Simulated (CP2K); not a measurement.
# C3H5B (SMILES BC1C=C1) at GFN2-xTB

What is the vertical electron affinity of C3H5B at GFN2-xTB? Input form: an ASE script.

The results are computed with CP2K 2026.2.

6 further runs of the same task are left out: 2 that didn't finish, 4 set aside as unsound or not needed.

**1. The system as given**

The species is C3H5B (9 atoms), meant as a singlet with charge 0. SMILES: `BC1C=C1`. Geometry: relaxed at GFN2-xTB.

Bond lengths: B1–C2 1.530 Å, C2–C3 1.539 Å, C2–C4 1.540 Å, C3–C4 1.283 Å, B1–H5 1.170 Å, B1–H6 1.171 Å, C2–H7 1.092 Å, C3–H8 1.060 Å, C4–H9 1.060 Å. Some angles: B1–C2–C3 121.0°, B1–C2–C4 120.8°, C3–C2–C4 49.3°, C2–C3–C4 65.4°, C2–C4–C3 65.3°, B1–C2–H7 119.0°, C3–C2–H7 114.0°, C4–C2–H7 114.0°, C2–B1–H5 120.4°, C2–B1–H6 119.6°.

**2. Energy and gradient at GFN2-xTB**

run.py

```python
import numpy as np
from ase import Atoms
from ase.calculators.cp2k import CP2K

atoms = Atoms(['B', 'C', 'C', 'C', 'H', 'H', 'H', 'H', 'H'],
              positions=[(-0.530390, 1.176660, -0.655140),
                         (0.470150, 0.114350, -0.195300),
                         (0.017640, -1.327330, 0.094460),
                         (0.272870, -0.627910, 1.139530),
                         (-0.181530, 2.065830, -1.331080),
                         (-1.651510, 1.095770, -0.326530),
                         (1.513280, 0.198290, -0.507530),
                         (-0.273060, -2.217230, -0.403650),
                         (0.362540, -0.478440, 2.185240)])
atoms.set_cell([13.2, 14.3, 13.5])
atoms.center()
inp = """
&FORCE_EVAL
   METHOD Quickstep
   &DFT
      CHARGE 0
      MULTIPLICITY 1
      &QS
         METHOD XTB
         EPS_DEFAULT 1.0E-10
         &XTB
            GFN_TYPE TBLITE
            &TBLITE
               METHOD GFN2
            &END TBLITE
            CHECK_ATOMIC_CHARGES F
         &END XTB
      &END QS
      &POISSON
         PERIODIC NONE
         POISSON_SOLVER ANALYTIC
      &END POISSON
      &SCF
         SCF_GUESS ATOMIC
         EPS_SCF 1.0E-07
         MAX_SCF 150
         ADDED_MOS 8
         &DIAGONALIZATION
            ALGORITHM STANDARD
         &END DIAGONALIZATION
         &MIXING
            METHOD DIRECT_P_MIXING
            ALPHA 0.4
         &END MIXING
      &END SCF
      ! extra output
      &PRINT
         &MOMENTS
            PERIODIC F
            REFERENCE COM
            MAX_MOMENT 1
         &END MOMENTS
         &MO ON
            ENERGIES T
            OCCUPATION_NUMBERS T
            NDIGITS 6
            &EACH
               QS_SCF 0
            &END EACH
            ADD_LAST NUMERIC
         &END MO
         &HIRSHFELD OFF
         &END HIRSHFELD
      &END PRINT
   &END DFT
   &SUBSYS
   &END SUBSYS
&END FORCE_EVAL
"""
cp2k = CP2K(command="cp2k.psmp -s", label="run", inp=inp, basis_set=None, basis_set_file=None, potential_file=None, pseudo_potential=None, xc=None, cutoff=None, max_scf=None, charge=None, uks=False,
            force_eval_method=None, print_level="LOW", poisson_solver=None, stress_tensor=False)
atoms.calc = cp2k
e = atoms.get_potential_energy()
f = atoms.get_forces()
print(f"energy = {e:.6f} eV")
print("forces (eV/angstrom):")
for s, v in zip(atoms.get_chemical_symbols(), f):
    print(f"{s:2s} {v[0]:10.5f} {v[1]:10.5f} {v[2]:10.5f}")
```

Launch:

```console
OMP_NUM_THREADS=1 python run.py
```

Log:

```text
energy = -274.415116 eV
forces (eV/angstrom):
B    -0.00049    0.00209   -0.00930
C     0.01370    0.00135    0.00589
C    -0.01560   -0.01478    0.00862
C     0.00230    0.00783   -0.00994
H    -0.00051   -0.00130    0.00204
H    -0.00121   -0.00083    0.00230
H     0.00027    0.00841   -0.00449
H     0.00313    0.00469    0.00151
H    -0.00159   -0.00746    0.00338
```

run.out:

```text
CP2K| version string:                                       CP2K version 2026.2
 CP2K| Input file name                                                   run.inp

[... 16 lines left out ...]
 *** WARNING in qs_kind_types.F:2330 :: Information provided in the input ***
[... 65 lines left out ...]
  Step     Update method      Time    Convergence         Total energy    Change
[... 20 lines left out ...]
  Repulsive potential energy:                                   0.19005923722976
[... 2 lines left out ...]
  Non-self consistent dispersion energy:                        0.00000169331509
[... 4 lines left out ...]
  Total energy:                                               -10.08457038985813
[... 3 lines left out ...]
 TB_DIPOLE| Ref. Point [Bohr]      12.71825826      13.33698529      12.13092351
[... 2 lines left out ...]
 TB_DIPOLE| Derivative [a.u.]       0.00000000       0.00000000       0.00000000
[... 39 lines left out ...]
 -------------------------------------------------------------------------------
```

Run time: 1.3 s. Hardware: 1 thread of Intel Xeon 6975P-C (Granite Rapids), shared host; peak memory 0.19 GiB.

**3. The doublet anion, same level**

job.py

```python
import numpy as np
from ase import Atoms
from ase.calculators.cp2k import CP2K

atoms = Atoms(['B', 'C', 'C', 'C', 'H', 'H', 'H', 'H', 'H'],
              positions=[(-0.530390, 1.176660, -0.655140),
                         (0.470150, 0.114350, -0.195300),
                         (0.017640, -1.327330, 0.094460),
                         (0.272870, -0.627910, 1.139530),
                         (-0.181530, 2.065830, -1.331080),
                         (-1.651510, 1.095770, -0.326530),
                         (1.513280, 0.198290, -0.507530),
                         (-0.273060, -2.217230, -0.403650),
                         (0.362540, -0.478440, 2.185240)])
atoms.set_cell([13.2, 14.3, 13.5])
atoms.center()
inp = """
&FORCE_EVAL
    METHOD QS
    &DFT
        CHARGE -1
        MULTIPLICITY 2
        UKS T
        &QS
            METHOD XTB
            EPS_DEFAULT 1.0E-10
            &XTB
                GFN_TYPE TBLITE
                &TBLITE
                    METHOD GFN2
                &END TBLITE
                CHECK_ATOMIC_CHARGES F
            &END XTB
        &END QS
        &POISSON
            PERIODIC NONE
            POISSON_SOLVER ANALYTIC
        &END POISSON
        &SCF
            SCF_GUESS ATOMIC
            EPS_SCF 1.0E-07
            MAX_SCF 150
            ADDED_MOS 2
            &DIAGONALIZATION
                ALGORITHM STANDARD
            &END DIAGONALIZATION
            &MIXING
                METHOD DIRECT_P_MIXING
                ALPHA 0.4
            &END MIXING
        &END SCF
        &PRINT
            &MOMENTS
                PERIODIC F
                REFERENCE COM
                MAX_MOMENT 1
            &END MOMENTS
            &MO ON
                ENERGIES T
                OCCUPATION_NUMBERS T
                NDIGITS 6
                &EACH
                    QS_SCF 0
                &END EACH
                ADD_LAST NUMERIC
            &END MO
            &HIRSHFELD OFF
            &END HIRSHFELD
        &END PRINT
    &END DFT
    &SUBSYS
    &END SUBSYS
&END FORCE_EVAL
"""
calculator = CP2K(command="cp2k.psmp -s", label="job", inp=inp, basis_set=None, basis_set_file=None, potential_file=None, pseudo_potential=None, xc=None, cutoff=None, max_scf=None, charge=None, uks=False,
            force_eval_method=None, print_level="LOW", poisson_solver=None, stress_tensor=False)
atoms.calc = calculator
e = atoms.get_potential_energy()
f = atoms.get_forces()
print(f"energy = {e:.6f} eV")
print("forces (eV/angstrom):")
for s, v in zip(atoms.get_chemical_symbols(), f):
    print(f"{s:2s} {v[0]:10.5f} {v[1]:10.5f} {v[2]:10.5f}")
```

Launch:

```console
OMP_NUM_THREADS=1 python job.py
```

Log:

```text
energy = -277.314169 eV
forces (eV/angstrom):
B    -0.00115   -0.20598    0.12977
C    -0.33690   -0.89754    0.69372
C     0.10779   -1.37608   -3.05244
C     1.39779    2.14542    2.16058
H     0.18271    0.67702   -0.49431
H    -0.74026    0.04028    0.15412
H     0.46947    0.01133   -0.12044
H    -0.58866   -0.32350    0.06741
H    -0.49079   -0.07095    0.46158
```

job.out:

```text
CP2K| version string:                                       CP2K version 2026.2
 CP2K| Input file name                                                   job.inp

[... 16 lines left out ...]
 *** WARNING in qs_kind_types.F:2330 :: Information provided in the input ***
[... 73 lines left out ...]
  Step     Update method      Time    Convergence         Total energy    Change
[... 25 lines left out ...]
  Repulsive potential energy:                                   0.19005923722976
[... 2 lines left out ...]
  Non-self consistent dispersion energy:                        0.00000169331509
[... 4 lines left out ...]
  Total energy:                                               -10.19110863289933
[... 3 lines left out ...]
 TB_DIPOLE| Ref. Point [Bohr]      12.71825826      13.33698529      12.13092351
[... 2 lines left out ...]
 TB_DIPOLE| Derivative [a.u.]       0.00000000       0.00000000       0.00000000
[... 49 lines left out ...]
 -------------------------------------------------------------------------------
```

Wall time 1.3 s (1 thread of Intel Xeon 6975P-C (Granite Rapids), shared host); peak memory 0.19 GiB.

**4. What came out**

Level: GFN2-xTB.

| quantity | value |
| --- | --- |
| singlet C3H5B: total energy | -10.08457 Eh |
| singlet C3H5B: dipole moment (from atomic charges alone) | 1.13 D |
| singlet C3H5B: HOMO energy | -10.37 eV |
| singlet C3H5B: LUMO energy | -6.56 eV |
| singlet C3H5B: HOMO–LUMO gap | 3.81 eV |
| doublet anion: total energy | -10.19111 Eh |
| doublet anion: HOMO energy (highest over α and β) | 0.66 eV |
| doublet anion: LUMO energy (lowest over α and β) | 1.14 eV |
| vertical electron affinity (to the doublet anion) | 2.899 eV |

**Reading.** A minimal valence basis can't be trusted even for the sign of an electron affinity. xTB total energies overstate such differences by several eV unless an empirical shift is taken off; none is applied here. The dipole (singlet C3H5B) comes from point charges on the atoms alone, without atomic dipoles, so it is partial. The HOMO (doublet anion) lies at positive energy, 0.66 eV: the electron is unbound at this level or held by a compact basis; values depend on the basis.
